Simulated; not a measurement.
**ScPd (CsCl type): the equilibrium volume**

At what volume is ScPd (CsCl type) free of pressure?

Computed with an electronic-structure code (DFT PBEsol, scalar-relativistic, plane waves, PAW, unless a step's input says otherwise).

## (1) Starting point

The structure is cubic, space group Pm-3m (No. 221). The conventional cell has a = 3.294 Å, b = 3.294 Å, c = 3.294 Å, α = 90.00°, β = 90.00°, γ = 90.00°. Sc (site symmetry m-3m) is surrounded by 8 Pd at 2.85 Å. Pd (site symmetry m-3m) has 8 Sc at 2.85 Å as nearest neighbours.

Structure file:

```cif
data_structure
_symmetry_space_group_name_H-M 'Pm-3m'
_symmetry_Int_Tables_number 221
_cell_length_a 3.2939
_cell_length_b 3.2939
_cell_length_c 3.2939
_cell_angle_alpha 90.000
_cell_angle_beta 90.000
_cell_angle_gamma 90.000
_cell_volume 35.74
loop_
_atom_site_label
_atom_site_type_symbol
_atom_site_symmetry_multiplicity
_atom_site_Wyckoff_symbol
_atom_site_fract_x
_atom_site_fract_y
_atom_site_fract_z
_atom_site_occupancy
Sc1 Sc 1 a 0.00000 0.00000 0.00000 1
Pd1 Pd 1 b 0.50000 0.50000 0.50000 1
```

## (2) At the starting volume

Contents of input.yaml:

```yaml
crystal:
  lattice:
    - [3.2939050031, 0.0, 0.0]
    - [0.0, 3.2939050031, 0.0]
    - [0.0, 0.0, 3.2939050031]
  atoms:
    - { symbol: Sc, position: [0.0, 0.0, 0.0] }
    - { symbol: Pd, position: [0.5, 0.5, 0.5] }
basis:
  ecutwfc: 420
  ecutrho_ratio: 4
kpoints:
  mp_grid: { grid: [10, 10, 10] }
hamiltonian:
  xc: pbesol
scf:
  occupations: { method: gaussian, width: 0.05 }
output:
  forces: true
  stress: true
  eigenvalues: true
```

Launch:

```bash
$ dft run input.yaml --threads 8 --pin off --max-ram 15360MiB --backend cpu --events-out ev --progress --plain --runs-dir out
```

The log of the run:

```text
Warning: RAYON_NUM_THREADS=8 ignored (pool sized by the plan → 8); use --threads N
Engine: dft, aarch64-unknown-linux-gnu
Pseudopotentials: kind: paw
Pseudopotential: Sc, paw, valence charge 11, recommended cutoff 420 eV (normal), Sc.paw
Pseudopotential: Pd, paw, valence charge 18, recommended cutoff 420 eV (normal), Pd.paw
Functional definition: PBEsol
  exchange = pbesol_x
  correlation = pbesol_c
Crystal: 2 atoms, lattice volume = 35.738 Å³
Basis set: ecut = 420 eV, 739 PW (Γ), exchange–correlation on 48×48×48 points (8 copies of the dense FFT grid, shifted against one another)
Bands: 19, of which v1, the nominal top of the filled ones, is band 15 counted from 1 (14 counted from 0)
Symmetry: 48 space group operations
Space group: Pm-3m (ITA 221), of the structure as read, at distance tolerance 3.3e-5 Å
k-points: 56 of 1000
Non-local potential: Sc, projectors of the file, l = 0: 3, l = 1: 2, l = 2: 3, l = 3: 1
Non-local potential: Pd, projectors of the file, l = 0: 2, l = 1: 2, l = 2: 2, l = 3: 1
PAW form: soft (Blöchl's): semilocal exchange-correlation on the pseudo side does not see the compensation charge
PAW frozen core: Sc, regenerated for the run's functional, and the local potential with it (the file was generated under x = pbe(κ = 0.804, μ = 0.2195149727645171), c = pbe(β = 0.06672455060314922))
PAW frozen core: Pd, regenerated for the run's functional, and the local potential with it (the file was generated under x = pbe(κ = 0.804, μ = 0.2195149727645171), c = pbe(β = 0.06672455060314922))
PAW one-centre angular grid: Sc, 590 points (default); XC on 64 Gauss nodes
PAW one-centre angular grid: Pd, 590 points (default); XC on 64 Gauss nodes
Initial density: superposition of atomic densities (neutral atoms: chi_scale 0, normalization atom), corrected by the library's trained network
Initial wavefunctions: pseudopotential atomic-orbital guess
Functional: x = pbesol(κ = 0.804, μ = 0.12345679012345678), c = pbesol(β = 0.046)
SCF iter   1: F=—  HF=-9019.794574 eV  |F-HF|=—  |Δ(HF+E_count)|=         —  Δρ=9.24e-3  dr2=3.21e-2  ethr=1.77e-3  ⟨swp⟩=4.7  Hψ=4355  notcnv=0
preconditioner: auto → none  [metal: Δε(μ)=0.014 eV  Ē_g=5.103 eV  σ=0.050 eV  W_gap=0.16  n_scr=6 (ndim 8)  ℏωp=22.4 eV  f_vac=0.000  D(μ)=1.82/eV (n_scr^D=18)  sad-step TF]
SCF iter   2: F=—  HF=-9019.789103 eV  |F-HF|=—  |Δ(HF+E_count)|=   5.47e-3  Δρ=3.95e-3  dr2=6.00e-3  ethr=1.11e-4  ⟨swp⟩=2.0  Hψ=1730  notcnv=0  defer=23
SCF iter   3: F=—  HF=-9019.787710 eV  |F-HF|=—  |Δ(HF+E_count)|=   1.39e-3  Δρ=4.75e-4  dr2=6.64e-5  ethr=2.07e-5  ⟨swp⟩=2.0  Hψ=1603  notcnv=0  defer=23
SCF iter   4: F=—  HF=-9019.787707 eV  |F-HF|=—  |Δ(HF+E_count)|=   3.10e-6  Δρ=4.80e-5  dr2=3.73e-7  ethr=2.29e-7  ⟨swp⟩=2.3  Hψ=1488  notcnv=0  defer=23
iter 5 did not close the SCF: its close was put off for the readings that it lacked (scf_convergence_deferred on its scf_iter line)
SCF iter   5: F=-9019.787707 eV  HF=-9019.787707 eV  |F-HF|=1.92e-9  |Δ(HF+E_count)|=   2.36e-7  Δρ=1.05e-5  dr2=2.61e-8  ethr=1.29e-9  ⟨swp⟩=2.0  Hψ=1644  notcnv=0  defer=23
SCF iter   6: F=-9019.787707 eV  HF=-9019.787707 eV  |F-HF|=7.02e-10  |Δ(HF+E_count)|=   6.42e-9  Δρ=1.59e-6  dr2=7.67e-10  ethr=9.00e-11  ⟨swp⟩=3.2  Hψ=3445  notcnv=0
SCF 1 converged in 6 iterations: F = -9019.787707 eV  dr2 = 7.67e-10
SCF converged after 6 iterations
Free energy (F): -9019.787707 eV
Harris-Foulkes:  -9019.787707 eV  (|F-HF|=7.02e-10)
Internal energy: -9019.785534 eV  (E = F + TS)
E sigma→0 (E₀):  -9019.786621 eV
Entropy (-TS):   -0.002173 eV (-1.087 meV/atom)
Fermi energy:    15.194848 eV
--- Per-component energies (eV) ---
  E_band       = -344.239050
  E_kinetic    = 775.897741
  E_local      = -2873.766477  (includes V_loc(G=0)·N_el)
  E_nonlocal   = 300.074090
  E_hartree    = 1120.013236
  E_xc         = -272.395334
  E_vxc        = -341.513429  (∫ρ·V_xc dr)
  E_paw        = -4616.115545  (= ΣΔE_a)
  E_vpaw       = -444.959386  (= ΣTr[D̂ρ^β])
  E_aug_tail   = 0.000212  (compensation charges beyond the density's cutoff)
  E_ewald      = -3453.925007
  E_core_change = 0.431549  (= ΣΔE_core)
  E_smearing   = -0.002173  (= −TS)
  E_closure    = -0.000000  (closes the sum)
  Σ components = -9019.787707   (vs F -9019.787707, Δ=0.00e0)
--- Forces (eV/Å), atoms counted from 1 ---
  atom   1  Sc    -0.00000000     0.00000000    -0.00000000
  atom   2  Pd    -0.00000000    -0.00000000     0.00000000
  max |Σ_I F_I| component: 8.15e-30 eV/Å
--- Stress (GPa, compression-positive) ---
       -2.740349       0.000000       0.000000
        0.000000      -2.740349       0.000000
        0.000000       0.000000      -2.740349
  P = ⅓ Tr σ = -2.7403 GPa (-27.403 kbar)
--- Band table (eV; the first three rows and the last of 56) ---
  k-point 0: bands = ["-69.6536", "-35.3830", "-35.3830", "-35.3830", "-34.4978", "-13.1109", "-13.1109", "-13.1109", "8.4089", "10.5284", "10.5284", "12.3439", "12.3439", "12.3439", "16.3245", "16.3245", "18.4065", "18.4065", "18.4065"]
  k-point 1: bands = ["-69.6535", "-35.3875", "-35.3827", "-35.3827", "-34.4940", "-13.1319", "-13.1097", "-13.1097", "8.5797", "10.5849", "10.6214", "12.3147", "12.3147", "12.3684", "16.2285", "16.3472", "18.1221", "18.1221", "18.3609"]
  k-point 2: bands = ["-69.6531", "-35.3992", "-35.3821", "-35.3821", "-34.4841", "-13.1865", "-13.1066", "-13.1066", "9.0680", "10.7417", "10.8785", "12.2401", "12.2401", "12.4340", "15.9679", "16.3234", "17.5399", "17.5399", "18.2403"]
  k-point 55: bands = ["-69.6496", "-35.4060", "-35.4060", "-35.4060", "-34.4427", "-13.2765", "-13.2765", "-13.2765", "11.2218", "11.2218", "11.2218", "13.2495", "13.2495", "14.0520", "14.0520", "14.0520", "18.7991", "18.7991", "20.7158"]
```

Run time: 0.44 s. Hardware: 8 threads of Arm Neoverse V2, shared host; peak memory 0.36 GiB.

In short: volume 17.869 Å³/atom, pressure -2.74 GPa, metallic.

## (3) Next volume: 17.543 Å³/atom

input.yaml, as its differences from that of step 2:

```diff
@@ -2,5 +2,5 @@
   lattice:
-    - [3.2939050031, 0.0, 0.0]
-    - [0.0, 3.2939050031, 0.0]
-    - [0.0, 0.0, 3.2939050031]
+    - [3.2737228193, 0.0, 0.0]
+    - [0.0, 3.2737228193, 0.0]
+    - [0.0, 0.0, 3.2737228193]
   atoms:
```

Launch:

```bash
$ dft run input.yaml --threads 8 --pin off --max-ram 15360MiB --backend cpu --events-out ev --progress --plain --runs-dir out
```

The log of the run:

```text
Warning: RAYON_NUM_THREADS=8 ignored (pool sized by the plan → 8); use --threads N
Engine: dft, aarch64-unknown-linux-gnu
Pseudopotentials: kind: paw
Pseudopotential: Sc, paw, valence charge 11, recommended cutoff 420 eV (normal), Sc.paw
Pseudopotential: Pd, paw, valence charge 18, recommended cutoff 420 eV (normal), Pd.paw
Functional definition: PBEsol
  exchange = pbesol_x
  correlation = pbesol_c
Crystal: 2 atoms, lattice volume = 35.085 Å³
Basis set: ecut = 420 eV, 691 PW (Γ), exchange–correlation on 48×48×48 points (8 copies of the dense FFT grid, shifted against one another)
Bands: 19, of which v1, the nominal top of the filled ones, is band 15 counted from 1 (14 counted from 0)
Symmetry: 48 space group operations
Space group: Pm-3m (ITA 221), of the structure as read, at distance tolerance 3.3e-5 Å
k-points: 56 of 1000
Non-local potential: Sc, projectors of the file, l = 0: 3, l = 1: 2, l = 2: 3, l = 3: 1
Non-local potential: Pd, projectors of the file, l = 0: 2, l = 1: 2, l = 2: 2, l = 3: 1
PAW form: soft (Blöchl's): semilocal exchange-correlation on the pseudo side does not see the compensation charge
PAW frozen core: Sc, regenerated for the run's functional, and the local potential with it (the file was generated under x = pbe(κ = 0.804, μ = 0.2195149727645171), c = pbe(β = 0.06672455060314922))
PAW frozen core: Pd, regenerated for the run's functional, and the local potential with it (the file was generated under x = pbe(κ = 0.804, μ = 0.2195149727645171), c = pbe(β = 0.06672455060314922))
PAW one-centre angular grid: Sc, 590 points (default); XC on 64 Gauss nodes
PAW one-centre angular grid: Pd, 590 points (default); XC on 64 Gauss nodes
Initial density: superposition of atomic densities (neutral atoms: chi_scale 0, normalization atom), corrected by the library's trained network
Initial wavefunctions: pseudopotential atomic-orbital guess
Functional: x = pbesol(κ = 0.804, μ = 0.12345679012345678), c = pbesol(β = 0.046)
SCF iter   1: F=—  HF=-9019.801512 eV  |F-HF|=—  |Δ(HF+E_count)|=         —  Δρ=9.38e-3  dr2=3.25e-2  ethr=1.77e-3  ⟨swp⟩=4.8  Hψ=4348  notcnv=0
preconditioner: auto → none  [metal: Δε(μ)=0.038 eV  Ē_g=5.198 eV  σ=0.050 eV  W_gap=0.37  n_scr=6 (ndim 8)  ℏωp=22.6 eV  f_vac=0.000  D(μ)=1.75/eV (n_scr^D=18)  sad-step TF]
SCF iter   2: F=—  HF=-9019.795972 eV  |F-HF|=—  |Δ(HF+E_count)|=   5.54e-3  Δρ=4.02e-3  dr2=6.15e-3  ethr=1.12e-4  ⟨swp⟩=2.0  Hψ=1729  notcnv=0  defer=24
SCF iter   3: F=—  HF=-9019.794590 eV  |F-HF|=—  |Δ(HF+E_count)|=   1.38e-3  Δρ=4.85e-4  dr2=7.14e-5  ethr=2.12e-5  ⟨swp⟩=2.0  Hψ=1598  notcnv=0  defer=24
SCF iter   4: F=—  HF=-9019.794590 eV  |F-HF|=—  |Δ(HF+E_count)|=   7.21e-9  Δρ=4.68e-5  dr2=3.53e-7  ethr=2.46e-7  ⟨swp⟩=2.2  Hψ=1435  notcnv=0  defer=24
iter 5 did not close the SCF: its close was put off for the readings that it lacked (scf_convergence_deferred on its scf_iter line)
SCF iter   5: F=-9019.794590 eV  HF=-9019.794590 eV  |F-HF|=1.76e-9  |Δ(HF+E_count)|=   2.39e-7  Δρ=1.02e-5  dr2=2.53e-8  ethr=1.22e-9  ⟨swp⟩=2.1  Hψ=1661  notcnv=0  defer=24
SCF iter   6: F=-9019.794590 eV  HF=-9019.794590 eV  |F-HF|=5.84e-10  |Δ(HF+E_count)|=   6.18e-9  Δρ=1.47e-6  dr2=6.43e-10  ethr=8.74e-11  ⟨swp⟩=3.3  Hψ=3495  notcnv=0
SCF 1 converged in 6 iterations: F = -9019.794590 eV  dr2 = 6.43e-10
SCF converged after 6 iterations
Free energy (F): -9019.794590 eV
Harris-Foulkes:  -9019.794590 eV  (|F-HF|=5.84e-10)
Internal energy: -9019.792470 eV  (E = F + TS)
E sigma→0 (E₀):  -9019.793530 eV
Entropy (-TS):   -0.002120 eV (-1.060 meV/atom)
Fermi energy:    15.547347 eV
--- Per-component energies (eV) ---
  E_band       = -334.951234
  E_kinetic    = 776.730787
  E_local      = -2841.112161  (includes V_loc(G=0)·N_el)
  E_nonlocal   = 300.121142
  E_hartree    = 1108.175015
  E_xc         = -272.738552
  E_vxc        = -341.973535  (∫ρ·V_xc dr)
  E_paw        = -4616.182352  (= ΣΔE_a)
  E_vpaw       = -445.069280  (= ΣTr[D̂ρ^β])
  E_aug_tail   = 0.000221  (compensation charges beyond the density's cutoff)
  E_ewald      = -3475.218120
  E_core_change = 0.431549  (= ΣΔE_core)
  E_smearing   = -0.002120  (= −TS)
  E_closure    = 0.000000  (closes the sum)
  Σ components = -9019.794590   (vs F -9019.794590, Δ=0.00e0)
--- Forces (eV/Å), atoms counted from 1 ---
  atom   1  Sc    -0.00000000     0.00000000    -0.00000000
  atom   2  Pd     0.00000000     0.00000000     0.00000000
  max |Σ_I F_I| component: 1.26e-29 eV/Å
--- Stress (GPa, compression-positive) ---
       -0.601019      -0.000000       0.000000
       -0.000000      -0.601019       0.000000
        0.000000       0.000000      -0.601019
  P = ⅓ Tr σ = -0.6010 GPa (-6.010 kbar)
--- Band table (eV; the first three rows and the last of 56) ---
  k-point 0: bands = ["-69.3583", "-35.0880", "-35.0880", "-35.0880", "-34.0978", "-12.7106", "-12.7106", "-12.7106", "8.6785", "10.7669", "10.7669", "12.6394", "12.6394", "12.6394", "16.6958", "16.6958", "18.8301", "18.8301", "18.8301"]
  k-point 1: bands = ["-69.3582", "-35.0928", "-35.0877", "-35.0877", "-34.0938", "-12.7331", "-12.7094", "-12.7094", "8.8523", "10.8247", "10.8632", "12.6097", "12.6097", "12.6646", "16.5957", "16.7199", "18.5357", "18.5357", "18.7826"]
  k-point 2: bands = ["-69.3578", "-35.1052", "-35.0870", "-35.0870", "-34.0834", "-12.7917", "-12.7061", "-12.7061", "9.3485", "10.9855", "11.1300", "12.5337", "12.5337", "12.7322", "16.3245", "16.6995", "17.9350", "17.9350", "18.6570"]
  k-point 55: bands = ["-69.3539", "-35.1129", "-35.1129", "-35.1129", "-34.0379", "-12.8879", "-12.8879", "-12.8879", "11.4994", "11.4994", "11.4994", "13.5716", "13.5716", "14.3616", "14.3616", "14.3616", "19.2304", "19.2304", "21.1812"]
```

Wall time 0.44 s (8 threads of Arm Neoverse V2, shared host); peak memory 0.36 GiB.

In short: volume 17.543 Å³/atom, pressure -0.60 GPa, a metal on this mesh.

## (4) Volume 17.457 Å³/atom

input.yaml, as its differences from that of step 3:

```diff
@@ -2,5 +2,5 @@
   lattice:
-    - [3.2737228193, 0.0, 0.0]
-    - [0.0, 3.2737228193, 0.0]
-    - [0.0, 0.0, 3.2737228193]
+    - [3.2683626003, 0.0, 0.0]
+    - [0.0, 3.2683626003, 0.0]
+    - [0.0, 0.0, 3.2683626003]
   atoms:
```

Launch:

```bash
$ dft run input.yaml --threads 8 --pin off --max-ram 15360MiB --backend cpu --events-out ev --progress --plain --runs-dir out
```

The log of the run:

```text
Warning: RAYON_NUM_THREADS=8 ignored (pool sized by the plan → 8); use --threads N
Engine: dft, aarch64-unknown-linux-gnu
Pseudopotentials: kind: paw
Pseudopotential: Sc, paw, valence charge 11, recommended cutoff 420 eV (normal), Sc.paw
Pseudopotential: Pd, paw, valence charge 18, recommended cutoff 420 eV (normal), Pd.paw
Functional definition: PBEsol
  exchange = pbesol_x
  correlation = pbesol_c
Crystal: 2 atoms, lattice volume = 34.913 Å³
Basis set: ecut = 420 eV, 691 PW (Γ), exchange–correlation on 48×48×48 points (8 copies of the dense FFT grid, shifted against one another)
Bands: 19, of which v1, the nominal top of the filled ones, is band 15 counted from 1 (14 counted from 0)
Symmetry: 48 space group operations
Space group: Pm-3m (ITA 221), of the structure as read, at distance tolerance 3.3e-5 Å
k-points: 56 of 1000
Non-local potential: Sc, projectors of the file, l = 0: 3, l = 1: 2, l = 2: 3, l = 3: 1
Non-local potential: Pd, projectors of the file, l = 0: 2, l = 1: 2, l = 2: 2, l = 3: 1
PAW form: soft (Blöchl's): semilocal exchange-correlation on the pseudo side does not see the compensation charge
PAW frozen core: Sc, regenerated for the run's functional, and the local potential with it (the file was generated under x = pbe(κ = 0.804, μ = 0.2195149727645171), c = pbe(β = 0.06672455060314922))
PAW frozen core: Pd, regenerated for the run's functional, and the local potential with it (the file was generated under x = pbe(κ = 0.804, μ = 0.2195149727645171), c = pbe(β = 0.06672455060314922))
PAW one-centre angular grid: Sc, 590 points (default); XC on 64 Gauss nodes
PAW one-centre angular grid: Pd, 590 points (default); XC on 64 Gauss nodes
Initial density: superposition of atomic densities (neutral atoms: chi_scale 0, normalization atom), corrected by the library's trained network
Initial wavefunctions: pseudopotential atomic-orbital guess
Functional: x = pbesol(κ = 0.804, μ = 0.12345679012345678), c = pbesol(β = 0.046)
SCF iter   1: F=—  HF=-9019.801853 eV  |F-HF|=—  |Δ(HF+E_count)|=         —  Δρ=9.42e-3  dr2=3.27e-2  ethr=1.77e-3  ⟨swp⟩=4.9  Hψ=4352  notcnv=0
preconditioner: auto → none  [metal: Δε(μ)=0.045 eV  Ē_g=5.224 eV  σ=0.050 eV  W_gap=0.40  n_scr=6 (ndim 8)  ℏωp=22.7 eV  f_vac=0.000  D(μ)=1.72/eV (n_scr^D=18)  sad-step TF]
SCF iter   2: F=—  HF=-9019.796302 eV  |F-HF|=—  |Δ(HF+E_count)|=   5.55e-3  Δρ=4.03e-3  dr2=6.18e-3  ethr=1.13e-4  ⟨swp⟩=2.0  Hψ=1729  notcnv=0  defer=24
SCF iter   3: F=—  HF=-9019.794919 eV  |F-HF|=—  |Δ(HF+E_count)|=   1.38e-3  Δρ=4.90e-4  dr2=7.40e-5  ethr=2.13e-5  ⟨swp⟩=2.0  Hψ=1598  notcnv=0  defer=24
SCF iter   4: F=—  HF=-9019.794918 eV  |F-HF|=—  |Δ(HF+E_count)|=   2.22e-7  Δρ=4.71e-5  dr2=3.60e-7  ethr=2.55e-7  ⟨swp⟩=2.2  Hψ=1380  notcnv=0  defer=24
iter 5 did not close the SCF: its close was put off for the readings that it lacked (scf_convergence_deferred on its scf_iter line)
SCF iter   5: F=-9019.794919 eV  HF=-9019.794919 eV  |F-HF|=2.61e-9  |Δ(HF+E_count)|=   2.37e-7  Δρ=1.04e-5  dr2=2.64e-8  ethr=1.24e-9  ⟨swp⟩=2.1  Hψ=1653  notcnv=0  defer=24
SCF iter   6: F=-9019.794919 eV  HF=-9019.794919 eV  |F-HF|=5.86e-10  |Δ(HF+E_count)|=   5.87e-9  Δρ=1.48e-6  dr2=6.36e-10  ethr=9.12e-11  ⟨swp⟩=3.2  Hψ=3484  notcnv=0
SCF 1 converged in 6 iterations: F = -9019.794919 eV  dr2 = 6.36e-10
SCF converged after 6 iterations
Free energy (F): -9019.794919 eV
Harris-Foulkes:  -9019.794919 eV  (|F-HF|=5.86e-10)
Internal energy: -9019.792818 eV  (E = F + TS)
E sigma→0 (E₀):  -9019.793868 eV
Entropy (-TS):   -0.002100 eV (-1.050 meV/atom)
Fermi energy:    15.642460 eV
--- Per-component energies (eV) ---
  E_band       = -332.448242
  E_kinetic    = 776.958140
  E_local      = -2832.390509  (includes V_loc(G=0)·N_el)
  E_nonlocal   = 300.135255
  E_hartree    = 1105.022458
  E_xc         = -272.831053
  E_vxc        = -342.097532  (∫ρ·V_xc dr)
  E_paw        = -4616.201283  (= ΣΔE_a)
  E_vpaw       = -445.100274  (= ΣTr[D̂ρ^β])
  E_aug_tail   = 0.000213  (compensation charges beyond the density's cutoff)
  E_ewald      = -3480.917588
  E_core_change = 0.431549  (= ΣΔE_core)
  E_smearing   = -0.002100  (= −TS)
  E_closure    = 0.000000  (closes the sum)
  Σ components = -9019.794919   (vs F -9019.794919, Δ=0.00e0)
--- Forces (eV/Å), atoms counted from 1 ---
  atom   1  Sc    -0.00000000     0.00000000    -0.00000000
  atom   2  Pd     0.00000000    -0.00000000     0.00000000
  max |Σ_I F_I| component: 1.82e-28 eV/Å
--- Stress (GPa, compression-positive) ---
       -0.000408      -0.000000       0.000000
       -0.000000      -0.000408       0.000000
        0.000000       0.000000      -0.000408
  P = ⅓ Tr σ = -0.0004 GPa (-0.004 kbar)
--- Band table (eV; the first three rows and the last of 56) ---
  k-point 0: bands = ["-69.2786", "-35.0084", "-35.0084", "-35.0084", "-33.9903", "-12.6029", "-12.6029", "-12.6029", "8.7515", "10.8311", "10.8311", "12.7191", "12.7191", "12.7191", "16.7957", "16.7957", "18.9441", "18.9441", "18.9441"]
  k-point 1: bands = ["-69.2785", "-35.0133", "-35.0081", "-35.0081", "-33.9862", "-12.6259", "-12.6017", "-12.6017", "8.9261", "10.8893", "10.9283", "12.6892", "12.6892", "12.7445", "16.6946", "16.8203", "18.6470", "18.6470", "18.8961"]
  k-point 2: bands = ["-69.2781", "-35.0259", "-35.0074", "-35.0074", "-33.9756", "-12.6856", "-12.5984", "-12.5984", "9.4245", "11.0511", "11.1977", "12.6130", "12.6130", "12.8126", "16.4205", "16.8009", "18.0415", "18.0415", "18.7692"]
  k-point 55: bands = ["-69.2741", "-35.0338", "-35.0338", "-35.0338", "-33.9290", "-12.7835", "-12.7835", "-12.7835", "11.5743", "11.5743", "11.5743", "13.6586", "13.6586", "14.4451", "14.4451", "14.4451", "19.3466", "19.3466", "21.3069"]
```

Run time: 0.45 s. Hardware: 8 threads of Arm Neoverse V2, shared host; peak memory 0.36 GiB.

In short: volume 17.457 Å³/atom, pressure 0.00 GPa, metallic.

## (5) The volume search in one table

| step | level | mesh | relaxed | volume (Å³/atom) | pressure (GPa) |
| --- | --- | --- | --- | --- | --- |
| 2 | PBEsol | 10×10×10 | nothing | 17.869 | -2.74 |
| 3 | PBEsol | 10×10×10 | nothing | 17.543 | -0.60 |
| 4 | PBEsol | 10×10×10 | nothing | 17.457 | 0.00 |

The cell before and after:

| cell as typed | before | after | change |
| --- | --- | --- | --- |
| a (Å) | 3.294 | 3.268 | -0.8 % |
| b (Å) | 3.294 | 3.268 | -0.8 % |
| c (Å) | 3.294 | 3.268 | -0.8 % |
| volume (Å³/atom) | 17.869 | 17.457 | -2.3 % |
| shortest distance (Å) | 2.853 | 2.830 | -0.8 % |
| space group | Pm-3m | Pm-3m | same |

## (6) Outcome

| quantity | value |
| --- | --- |
| volume | 17.457 Å³/atom |
| pressure | 0.00 GPa |
| conventional cell | a = 3.268 Å, b = 3.268 Å, c = 3.268 Å, α = 90.00°, β = 90.00°, γ = 90.00° |
| gap on the mesh | none (metal) |

**Reading.** Over the 3 runs shown the cell moved from 17.87 to 17.46 Å³/atom, a change of -2.3 %, where the pressure is zero within 0.01 GPa.
